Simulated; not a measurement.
# AgRu3: the cost of one run

Computed with an electronic-structure code (DFT PBE, scalar-relativistic, plane waves, PAW, unless a step's input says otherwise).

## Step 1: The starting structure

Symmetry: Fm-3m, No. 225, cubic system. Conventional cell: a = 6.440 Å, b = 6.440 Å, c = 6.440 Å, α = 90.00°, β = 90.00°, γ = 90.00°. Ag (site symmetry m-3m) is surrounded by 8 Ru at 2.79 Å. Around Ru (site symmetry m-3m) lie 8 Ru at 2.79 Å. Ru (site symmetry -43m) has 4 Ag at 2.79 Å and 4 Ru at 2.79 Å as nearest neighbours.

Coordinates:

```xyz
4
Lattice="0.0000 3.2201 3.2201 3.2201 0.0000 3.2201 3.2201 3.2201 0.0000" Properties=species:S:1:pos:R:3 pbc="T T T"
Ag    0.0000    0.0000    0.0000
Ru    3.2201    3.2201    3.2201
Ru    1.6100    1.6100    1.6100
Ru    4.8301    4.8301    4.8301
```

This is candidate A: BiF3 (D0_3) type (Fm-3m, No. 225).

(A quick probe on a coarse mesh, which set the mesh and smearing, is not shown.)

## Step 3: Coarse relaxation (candidate A)

File input.yaml:

```yaml
crystal:
  lattice:
    - [0.0, 3.2200605194, 3.2200605194]
    - [3.2200605194, 0.0, 3.2200605194]
    - [3.2200605194, 3.2200605194, 0.0]
  atoms:
    - { symbol: Ag, position: [0.0, 0.0, 0.0] }
    - { symbol: Ru, position: [0.5, 0.5, 0.5] }
    - { symbol: Ru, position: [0.25, 0.25, 0.25] }
    - { symbol: Ru, position: [0.75, 0.75, 0.75] }
basis:
  ecutwfc: 420
kpoints:
  mp_grid: { grid: [6, 6, 6] }
hamiltonian:
  xc: pbe
scf:
  occupations: { method: gaussian, width: 0.1 }
  lower_state_search: "off"
output:
  forces: true
  stress: true
  eigenvalues: true
relax:
  adjacent_minimum: "off"
  f_tol: 0.04
  max_steps: 70
  cell: { stress_tol: 0.4 }
```

Launch:

```bash
$ dft run input.yaml --threads 1 --pin off --max-ram 2560MiB --backend cpu --events-out ev --progress --plain --runs-dir out
```

What time and memory should one allow on 1 thread of Arm Neoverse V1, shared host?

About 14 s, with a peak of 0.35 GiB.
